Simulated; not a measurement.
# C3H5FSe: geometry optimisation

The task: find the minimum of C3H5FSe nearest to the start.

The runs use an electronic-structure code; RKS PBE0-D4/def2-SVP.

## (1) Starting geometry

SMILES `CC=C(F)[SeH]`, 10 atoms, charge 0, spin multiplicity 1.

Atoms are counted from 1 here; the program's logs count them from 0.

Bond lengths: C1–C2 1.504 Å, C1–H6 1.110 Å, C1–H7 1.111 Å, C1–H8 1.106 Å, C2–C3 1.347 Å, C2–H9 1.100 Å, C3–F4 1.350 Å, C3–Se5 1.913 Å, Se5–H10 1.489 Å. Angles: C2–C1–H6 111.6°, C2–C1–H7 111.6°, C2–C1–H8 111.3°, H6–C1–H7 106.5°, H6–C1–H8 107.9°, H7–C1–H8 107.8°, C1–C2–C3 123.1°, C1–C2–H9 120.0°, C3–C2–H9 116.9°, C2–C3–F4 120.5°, C2–C3–Se5 124.3°, F4–C3–Se5 115.0°, C3–Se5–H10 94.4°.

Geometry (Å):

```xyz
10
charge 0, multiplicity 1
C    -0.73865   -1.39353    0.16442
C    -0.17383   -0.05457    0.55352
C     0.59603    0.68640   -0.26703
F     0.85136    0.27293   -1.52681
Se    1.52552    2.27089    0.26732
H    -1.34098   -1.32823   -0.76614
H     0.06470   -2.13572   -0.03211
H    -1.38804   -1.80198    0.96096
H    -0.38049    0.36096    1.55093
H     1.06759    3.07175   -0.90205
```

## (2) Relaxation

The input, input.yaml:

```yaml
crystal:
  periodic: [false, false, false]
  atoms:
    - { symbol: C, position_ang: [-0.738654, -1.393535, 0.164421] }
    - { symbol: C, position_ang: [-0.173832, -0.054574, 0.55352] }
    - { symbol: C, position_ang: [0.596027, 0.686403, -0.267029] }
    - { symbol: F, position_ang: [0.851357, 0.272935, -1.52681] }
    - { symbol: Se, position_ang: [1.525521, 2.270886, 0.267316] }
    - { symbol: H, position_ang: [-1.34098, -1.328231, -0.766137] }
    - { symbol: H, position_ang: [0.064695, -2.135719, -0.032114] }
    - { symbol: H, position_ang: [-1.388036, -1.801978, 0.960955] }
    - { symbol: H, position_ang: [-0.380486, 0.360964, 1.55093] }
    - { symbol: H, position_ang: [1.067588, 3.07175, -0.902052] }
basis:
  gaussian: { orbitals: def2-SVP }
hamiltonian:
  xc: pbe0
  dispersion: d4
output:
  forces: true
relax:
  f_tol: 0.003
  max_steps: 120
```

Run with:

```sh
$ dft run input.yaml --threads 1 --pin off --max-ram 2560MiB --backend cpu --events-out ev --progress --plain --runs-dir out
```

The program printed:

```text
Warning: RAYON_NUM_THREADS=1 ignored (pool sized by the plan → 1); use --threads N
The last accepted step is kept in <dir> (removed where the run ends without a failure and the disk answers)
Engine: dft, x86_64-unknown-linux-gnu
Functional definition: PBE0
  parameter a = 0.25
  parameter kappa = 0.804
  parameter beta = 0.06672455060314922
  exchange = (1 - a)*pbe_x(kappa = kappa, mu = beta*pi^2/3) + a*exact_x
  correlation = pbe_c(beta = beta)
1245 factors; integrals over basis functions are off by at most 2.8e-4 eV
mean field evaluation 1: about -71226.1773 eV, gradient 4.6e1 eV
mean field evaluation 2: about -71221.6688 eV, gradient 6.0e1 eV
mean field evaluation 4: about -71231.5116 eV, gradient 4.5e0 eV
mean field evaluation 8: about -71231.5845 eV, gradient 6.2e-2 eV
mean field evaluation 16: about -71231.5845 eV, gradient 1.6e-5 eV
mean field -71231.58447452 eV, -2617.7124469364 hartree, gradient 1.6e-5 eV, S^2 0.000000; 0 other end points of the search recorded, 0 dependent functions left out
the calculation of the forces begins
reference -71231.58449834 eV, -2617.7124478119 hartree; 33, 33 occupied and 80, 80 virtual orbitals, 1245 factors
relax step   1: F+E_penalty+E_count = -71231.75556173 eV  Δ(F+E_penalty+E_count) = +0.000e0 eV  max|allowed force component| = 6.314e-1 eV/Å  Δτ_max = 0.0000 Å  (27 SCF iters, accepted)
these checks for a lower state are left out or cut short: starts, cluster_reference, orbital_swaps, neighbouring_geometries, increment
1245 factors; integrals over basis functions are off by at most 2.8e-4 eV
mean field -71231.60448766 eV, -2617.7131824058 hartree, gradient 1.6e-5 eV, S^2 0.000000; 0 other end points of the search recorded, 0 dependent functions left out
the calculation of the forces begins
reference -71231.60451142 eV, -2617.7131832791 hartree; 33, 33 occupied and 80, 80 virtual orbitals, 1245 factors
relax step   2: F+E_penalty+E_count = -71231.77633002 eV  Δ(F+E_penalty+E_count) = -2.077e-2 eV  max|allowed force component| = 2.269e-1 eV/Å  Δτ_max = 0.0248 Å  (32 SCF iters, accepted)
these checks for a lower state are left out or cut short: starts, cluster_reference, orbital_swaps, neighbouring_geometries, increment
1245 factors; integrals over basis functions are off by at most 2.7e-4 eV
mean field -71231.60555913 eV, -2617.7132217816 hartree, gradient 1.6e-5 eV, S^2 0.000000; 0 other end points of the search recorded, 0 dependent functions left out
the calculation of the forces begins
reference -71231.60558286 eV, -2617.7132226536 hartree; 33, 33 occupied and 80, 80 virtual orbitals, 1245 factors
relax step   3: F+E_penalty+E_count = -71231.77763898 eV  Δ(F+E_penalty+E_count) = -1.309e-3 eV  max|allowed force component| = 6.388e-2 eV/Å  Δτ_max = 0.0140 Å  (31 SCF iters, accepted)
these checks for a lower state are left out or cut short: starts, cluster_reference, orbital_swaps, neighbouring_geometries, increment
1245 factors; integrals over basis functions are off by at most 2.7e-4 eV
mean field evaluation 32: about -71231.5781 eV, gradient 2.0e-3 eV
mean field -71231.60590765 eV, -2617.7132345895 hartree, gradient 1.6e-5 eV, S^2 0.000000; 0 other end points of the search recorded, 0 dependent functions left out
the calculation of the forces begins
reference -71231.60593139 eV, -2617.7132354619 hartree; 33, 33 occupied and 80, 80 virtual orbitals, 1245 factors
relax step   4: F+E_penalty+E_count = -71231.77800435 eV  Δ(F+E_penalty+E_count) = -3.654e-4 eV  max|allowed force component| = 2.265e-2 eV/Å  Δτ_max = 0.0090 Å  (31 SCF iters, accepted)
these checks for a lower state are left out or cut short: starts, cluster_reference, orbital_swaps, neighbouring_geometries, increment
1245 factors; integrals over basis functions are off by at most 2.7e-4 eV
mean field -71231.60610914 eV, -2617.7132419942 hartree, gradient 8.8e-6 eV, S^2 0.000000; 0 other end points of the search recorded, 0 dependent functions left out
the calculation of the forces begins
reference -71231.60613288 eV, -2617.7132428666 hartree; 33, 33 occupied and 80, 80 virtual orbitals, 1245 factors
relax step   5: F+E_penalty+E_count = -71231.77816995 eV  Δ(F+E_penalty+E_count) = -1.656e-4 eV  max|allowed force component| = 7.103e-3 eV/Å  Δτ_max = 0.0071 Å  (25 SCF iters, accepted)
these checks for a lower state are left out or cut short: starts, cluster_reference, orbital_swaps, neighbouring_geometries, increment
1245 factors; integrals over basis functions are off by at most 2.7e-4 eV
mean field -71231.60637431 eV, -2617.7132517388 hartree, gradient 1.6e-5 eV, S^2 0.000000; 0 other end points of the search recorded, 0 dependent functions left out
the calculation of the forces begins
reference -71231.60639805 eV, -2617.7132526115 hartree; 33, 33 occupied and 80, 80 virtual orbitals, 1245 factors
relax step   6: F+E_penalty+E_count = -71231.77841515 eV  Δ(F+E_penalty+E_count) = -2.452e-4 eV  max|allowed force component| = 2.875e-2 eV/Å  Δτ_max = 0.0183 Å  (32 SCF iters, accepted)
these checks for a lower state are left out or cut short: starts, cluster_reference, orbital_swaps, neighbouring_geometries, increment
1245 factors; integrals over basis functions are off by at most 2.7e-4 eV
mean field -71231.60683388 eV, -2617.7132686280 hartree, gradient 1.6e-5 eV, S^2 0.000000; 0 other end points of the search recorded, 0 dependent functions left out
the calculation of the forces begins
reference -71231.60685764 eV, -2617.7132695011 hartree; 33, 33 occupied and 80, 80 virtual orbitals, 1245 factors
relax step   7: F+E_penalty+E_count = -71231.77885417 eV  Δ(F+E_penalty+E_count) = -4.390e-4 eV  max|allowed force component| = 5.699e-2 eV/Å  Δτ_max = 0.0366 Å  (31 SCF iters, accepted)
these checks for a lower state are left out or cut short: starts, cluster_reference, orbital_swaps, neighbouring_geometries, increment
1245 factors; integrals over basis functions are off by at most 2.7e-4 eV
mean field evaluation 64: about -71231.6075 eV, gradient 1.7e-5 eV
mean field -71231.60746698 eV, -2617.7132918939 hartree, gradient 1.7e-5 eV, S^2 0.000000; 0 other end points of the search recorded, 0 dependent functions left out
the calculation of the forces begins
reference -71231.60749077 eV, -2617.7132927680 hartree; 33, 33 occupied and 80, 80 virtual orbitals, 1245 factors
relax step   8: F+E_penalty+E_count = -71231.77948446 eV  Δ(F+E_penalty+E_count) = -6.303e-4 eV  max|allowed force component| = 8.639e-2 eV/Å  Δτ_max = 0.0407 Å  (30 SCF iters, accepted)
these checks for a lower state are left out or cut short: starts, cluster_reference, orbital_swaps, neighbouring_geometries, increment
1245 factors; integrals over basis functions are off by at most 2.8e-4 eV
mean field -71231.60872691 eV, -2617.7133381955 hartree, gradient 1.6e-5 eV, S^2 0.000000; 0 other end points of the search recorded, 0 dependent functions left out
the calculation of the forces begins
reference -71231.60875074 eV, -2617.7133390710 hartree; 33, 33 occupied and 80, 80 virtual orbitals, 1245 factors
relax step   9: F+E_penalty+E_count = -71231.78072673 eV  Δ(F+E_penalty+E_count) = -1.242e-3 eV  max|allowed force component| = 1.194e-1 eV/Å  Δτ_max = 0.0403 Å  (30 SCF iters, accepted)
these checks for a lower state are left out or cut short: starts, cluster_reference, orbital_swaps, neighbouring_geometries, increment
1245 factors; integrals over basis functions are off by at most 2.9e-4 eV
mean field -71231.60930111 eV, -2617.7133592970 hartree, gradient 2.2e-5 eV, S^2 0.000000; 0 other end points of the search recorded, 0 dependent functions left out
the calculation of the forces begins
reference -71231.60932501 eV, -2617.7133601752 hartree; 33, 33 occupied and 80, 80 virtual orbitals, 1245 factors
relax step  10: F+E_penalty+E_count = -71231.78122010 eV  Δ(F+E_penalty+E_count) = -4.934e-4 eV  max|allowed force component| = 3.552e-1 eV/Å  Δτ_max = 0.1043 Å  (28 SCF iters, accepted)
these checks for a lower state are left out or cut short: starts, cluster_reference, orbital_swaps, neighbouring_geometries, increment
1245 factors; integrals over basis functions are off by at most 3.0e-4 eV
mean field -71231.61335409 eV, -2617.7135082410 hartree, gradient 1.6e-5 eV, S^2 0.000000; 0 other end points of the search recorded, 0 dependent functions left out
the calculation of the forces begins
reference -71231.61337798 eV, -2617.7135091191 hartree; 33, 33 occupied and 80, 80 virtual orbitals, 1245 factors
relax step  11: F+E_penalty+E_count = -71231.78522884 eV  Δ(F+E_penalty+E_count) = -4.009e-3 eV  max|allowed force component| = 3.033e-1 eV/Å  Δτ_max = 0.0576 Å  (30 SCF iters, accepted)
these checks for a lower state are left out or cut short: starts, cluster_reference, orbital_swaps, neighbouring_geometries, increment
1245 factors; integrals over basis functions are off by at most 3.1e-4 eV
mean field -71231.63238127 eV, -2617.7142074771 hartree, gradient 2.5e-5 eV, S^2 0.000000; 0 other end points of the search recorded, 0 dependent functions left out
the calculation of the forces begins
reference -71231.63240511 eV, -2617.7142083532 hartree; 33, 33 occupied and 80, 80 virtual orbitals, 1245 factors
relax step  12: F+E_penalty+E_count = -71231.80425970 eV  Δ(F+E_penalty+E_count) = -1.903e-2 eV  max|allowed force component| = 3.496e-1 eV/Å  Δτ_max = 0.2000 Å  (27 SCF iters, accepted)
these checks for a lower state are left out or cut short: starts, cluster_reference, orbital_swaps, neighbouring_geometries, increment
1245 factors; integrals over basis functions are off by at most 3.2e-4 eV
mean field evaluation 96: about -71231.6370 eV, gradient 8.2e-5 eV
mean field -71231.63703768 eV, -2617.7143785969 hartree, gradient 1.7e-5 eV, S^2 0.000000; 0 other end points of the search recorded, 0 dependent functions left out
the calculation of the forces begins
reference -71231.63706173 eV, -2617.7143794807 hartree; 33, 33 occupied and 80, 80 virtual orbitals, 1245 factors
relax step  13: F+E_penalty+E_count = -71231.80847375 eV  Δ(F+E_penalty+E_count) = -4.214e-3 eV  max|allowed force component| = 4.549e-1 eV/Å  Δτ_max = 0.0870 Å  (29 SCF iters, accepted)
these checks for a lower state are left out or cut short: starts, cluster_reference, orbital_swaps, neighbouring_geometries, increment
1245 factors; integrals over basis functions are off by at most 3.5e-4 eV
mean field -71231.63235356 eV, -2617.7142064588 hartree, gradient 1.0e-5 eV, S^2 0.000000; 0 other end points of the search recorded, 0 dependent functions left out
the calculation of the forces begins
reference -71231.63237741 eV, -2617.7142073354 hartree; 33, 33 occupied and 80, 80 virtual orbitals, 1245 factors
relax step  14: F+E_penalty+E_count = -71231.80350033 eV  Δ(F+E_penalty+E_count) = +4.973e-3 eV  max|allowed force component| = 3.392e-1 eV/Å  Δτ_max = 0.1907 Å  (29 SCF iters, rejected (line search))
these checks for a lower state are left out or cut short: starts, cluster_reference, orbital_swaps, neighbouring_geometries, increment
1245 factors; integrals over basis functions are off by at most 3.3e-4 eV
mean field -71231.65260324 eV, -2617.7149506209 hartree, gradient 2.0e-5 eV, S^2 0.000000; 0 other end points of the search recorded, 0 dependent functions left out
the calculation of the forces begins
reference -71231.65262731 eV, -2617.7149515054 hartree; 33, 33 occupied and 80, 80 virtual orbitals, 1245 factors
relax step  15: F+E_penalty+E_count = -71231.82417720 eV  Δ(F+E_penalty+E_count) = -1.570e-2 eV  max|allowed force component| = 1.086e-1 eV/Å  Δτ_max = 0.0937 Å  (29 SCF iters, accepted)
these checks for a lower state are left out or cut short: starts, cluster_reference, orbital_swaps, neighbouring_geometries, increment
1245 factors; integrals over basis functions are off by at most 3.4e-4 eV
mean field -71231.65566396 eV, -2617.7150631004 hartree, gradient 2.6e-5 eV, S^2 0.000000; 0 other end points of the search recorded, 0 dependent functions left out
the calculation of the forces begins
reference -71231.65568797 eV, -2617.7150639826 hartree; 33, 33 occupied and 80, 80 virtual orbitals, 1245 factors
relax step  16: F+E_penalty+E_count = -71231.82748982 eV  Δ(F+E_penalty+E_count) = -3.313e-3 eV  max|allowed force component| = 5.360e-2 eV/Å  Δτ_max = 0.0871 Å  (30 SCF iters, accepted)
these checks for a lower state are left out or cut short: starts, cluster_reference, orbital_swaps, neighbouring_geometries, increment
1245 factors; integrals over basis functions are off by at most 3.6e-4 eV
mean field -71231.65658376 eV, -2617.7150969023 hartree, gradient 1.7e-5 eV, S^2 0.000000; 0 other end points of the search recorded, 0 dependent functions left out
the calculation of the forces begins
reference -71231.65660772 eV, -2617.7150977826 hartree; 33, 33 occupied and 80, 80 virtual orbitals, 1245 factors
relax step  17: F+E_penalty+E_count = -71231.82828233 eV  Δ(F+E_penalty+E_count) = -7.925e-4 eV  max|allowed force component| = 5.179e-2 eV/Å  Δτ_max = 0.0444 Å  (29 SCF iters, accepted)
these checks for a lower state are left out or cut short: starts, cluster_reference, orbital_swaps, neighbouring_geometries, increment
1245 factors; integrals over basis functions are off by at most 3.6e-4 eV
mean field evaluation 128: about -71231.6249 eV, gradient 8.8e-1 eV
mean field -71231.65760473 eV, -2617.7151344220 hartree, gradient 1.6e-5 eV, S^2 0.000000; 0 other end points of the search recorded, 0 dependent functions left out
the calculation of the forces begins
reference -71231.65762869 eV, -2617.7151353028 hartree; 33, 33 occupied and 80, 80 virtual orbitals, 1245 factors
relax step  18: F+E_penalty+E_count = -71231.82927903 eV  Δ(F+E_penalty+E_count) = -9.967e-4 eV  max|allowed force component| = 1.143e-2 eV/Å  Δτ_max = 0.0229 Å  (30 SCF iters, accepted)
these checks for a lower state are left out or cut short: starts, cluster_reference, orbital_swaps, neighbouring_geometries, increment
1245 factors; integrals over basis functions are off by at most 3.7e-4 eV
mean field -71231.65766915 eV, -2617.7151367895 hartree, gradient 1.2e-5 eV, S^2 0.000000; 0 other end points of the search recorded, 0 dependent functions left out
the calculation of the forces begins
reference -71231.65769311 eV, -2617.7151376701 hartree; 33, 33 occupied and 80, 80 virtual orbitals, 1245 factors
relax step  19: F+E_penalty+E_count = -71231.82936218 eV  Δ(F+E_penalty+E_count) = -8.315e-5 eV  max|allowed force component| = 8.277e-3 eV/Å  Δτ_max = 0.0106 Å  (24 SCF iters, accepted)
these checks for a lower state are left out or cut short: starts, cluster_reference, orbital_swaps, neighbouring_geometries, increment
1245 factors; integrals over basis functions are off by at most 3.7e-4 eV
mean field -71231.65769225 eV, -2617.7151376384 hartree, gradient 2.6e-5 eV, S^2 0.000000; 0 other end points of the search recorded, 0 dependent functions left out
the calculation of the forces begins
reference -71231.65771621 eV, -2617.7151385189 hartree; 33, 33 occupied and 80, 80 virtual orbitals, 1245 factors
relax step  20: F+E_penalty+E_count = -71231.82938023 eV  Δ(F+E_penalty+E_count) = -1.806e-5 eV  max|allowed force component| = 7.747e-3 eV/Å  Δτ_max = 0.0086 Å  (22 SCF iters, accepted)
these checks for a lower state are left out or cut short: starts, cluster_reference, orbital_swaps, neighbouring_geometries, increment
1245 factors; integrals over basis functions are off by at most 3.7e-4 eV
mean field -71231.65770041 eV, -2617.7151379383 hartree, gradient 5.8e-5 eV, S^2 0.000000; 0 other end points of the search recorded, 0 dependent functions left out
the calculation of the forces begins
reference -71231.65772437 eV, -2617.7151388188 hartree; 33, 33 occupied and 80, 80 virtual orbitals, 1245 factors
relax step  21: F+E_penalty+E_count = -71231.82938630 eV  Δ(F+E_penalty+E_count) = -6.070e-6 eV  max|allowed force component| = 3.086e-3 eV/Å  Δτ_max = 0.0015 Å  (21 SCF iters, accepted)
these checks for a lower state are left out or cut short: starts, cluster_reference, orbital_swaps, neighbouring_geometries, increment
1245 factors; integrals over basis functions are off by at most 3.7e-4 eV
mean field -71231.65769720 eV, -2617.7151378204 hartree, gradient 2.1e-5 eV, S^2 0.000000; 0 other end points of the search recorded, 0 dependent functions left out
the calculation of the forces begins
reference -71231.65772116 eV, -2617.7151387009 hartree; 33, 33 occupied and 80, 80 virtual orbitals, 1245 factors
relax step  22: F+E_penalty+E_count = -71231.82938782 eV  Δ(F+E_penalty+E_count) = -1.522e-6 eV  max|allowed force component| = 1.664e-3 eV/Å  Δτ_max = 0.0007 Å  (20 SCF iters, accepted)
1245 factors; integrals over basis functions are off by at most 3.7e-4 eV
mean field evaluation 160: about -71231.5859 eV, gradient 4.3e0 eV
mean field -71231.65769720 eV, -2617.7151378204 hartree, gradient 2.1e-5 eV, S^2 0.000000; 1 other end points of the search recorded, 0 dependent functions left out
the calculation of the forces begins
reference -71231.65772116 eV, -2617.7151387009 hartree; 33, 33 occupied and 80, 80 virtual orbitals, 1245 factors
Total energy: -71231.82941178 eV, -2617.7214482150 hartree
Atom 0 at    -0.709951    -1.399897     0.170125 Å, force    -0.000171     0.000737     0.001003 eV/Å
Atom 1 at    -0.011849    -0.135382     0.540228 Å, force     0.000602    -0.000050    -0.000995 eV/Å
Atom 2 at     0.532035     0.709247    -0.339027 Å, force    -0.000497    -0.000602    -0.000313 eV/Å
Atom 3 at     0.440002     0.495671    -1.654115 Å, force     0.000265     0.000441     0.001664 eV/Å
Atom 4 at     1.599108     2.203764     0.143577 Å, force    -0.000846    -0.000755    -0.000791 eV/Å
Atom 5 at    -0.710831    -1.554777    -0.916765 Å, force     0.000025    -0.000225     0.000233 eV/Å
Atom 6 at    -0.226135    -2.269340     0.644955 Å, force    -0.000091     0.000423    -0.000416 eV/Å
Atom 7 at    -1.755623    -1.388809     0.519081 Å, force     0.000630    -0.000098    -0.000348 eV/Å
Atom 8 at     0.071847     0.133969     1.596060 Å, force    -0.000327    -0.000155    -0.000303 eV/Å
Atom 9 at     0.854597     3.154455    -0.701118 Å, force     0.000409     0.000283     0.000265 eV/Å
Dipole moment:    -0.163958    -0.051023     0.161893 e Å
```

Wall time 3.3 min (1 thread of Intel Xeon Platinum 8175M at 2.50GHz (Skylake/Cascade Lake), shared host); peak memory 0.29 GiB.

The steps of the relaxation: (the energy doesn't fall at every step)

```csv
step,energy from step 1 (eV),largest force component (eV/Å)
1,0.0000,0.6314
2,-0.0208,0.2269
3,-0.0221,0.0639
4,-0.0224,0.0226
5,-0.0226,0.0071
6,-0.0229,0.0287
7,-0.0233,0.0570
8,-0.0239,0.0864
9,-0.0252,0.1194
10,-0.0257,0.3552
11,-0.0297,0.3033
12,-0.0487,0.3496
13,-0.0529,0.4549
14,-0.0479,0.3392
15,-0.0686,0.1086
16,-0.0719,0.0536
17,-0.0727,0.0518
18,-0.0737,0.0114
19,-0.0738,0.0083
20,-0.0738,0.0077
21,-0.0738,0.0031
22,-0.0738,0.0017
```

Close pairs (by a distance rule), those that changed most:

```csv
bond,before (Å),after (Å),change (Å)
Se5–H10,1.489,1.474,-0.016
C3–F4,1.350,1.335,-0.015
C3–Se5,1.913,1.899,-0.014
C1–C2,1.504,1.491,-0.013
C1–H6,1.110,1.098,-0.013
C2–C3,1.347,1.335,-0.012
C1–H7,1.111,1.102,-0.009
C2–H9,1.100,1.093,-0.007
```

## (3) What came out

| quantity | value |
| --- | --- |
| energy gained | 0.0738 eV |
| root mean square move | 0.468 Å |
| dipole moment | 1.13 D |

**Reading.** Bond lengths: C1–C2 1.491 Å, C1–H6 1.098 Å, C1–H7 1.102 Å, C1–H8 1.102 Å, C2–C3 1.335 Å, C2–H9 1.093 Å, C3–F4 1.335 Å, C3–Se5 1.899 Å, Se5–H10 1.474 Å. Angles: C2–C1–H6 111.5°, C2–C1–H7 110.9°, C2–C1–H8 110.9°, H6–C1–H7 108.4°, H6–C1–H8 108.3°, H7–C1–H8 106.7°, C1–C2–C3 124.3°, C1–C2–H9 119.0°, C3–C2–H9 116.7°, C2–C3–F4 121.3°, C2–C3–Se5 124.0°, F4–C3–Se5 114.5°, C3–Se5–H10 94.5°. No frequencies were computed here.
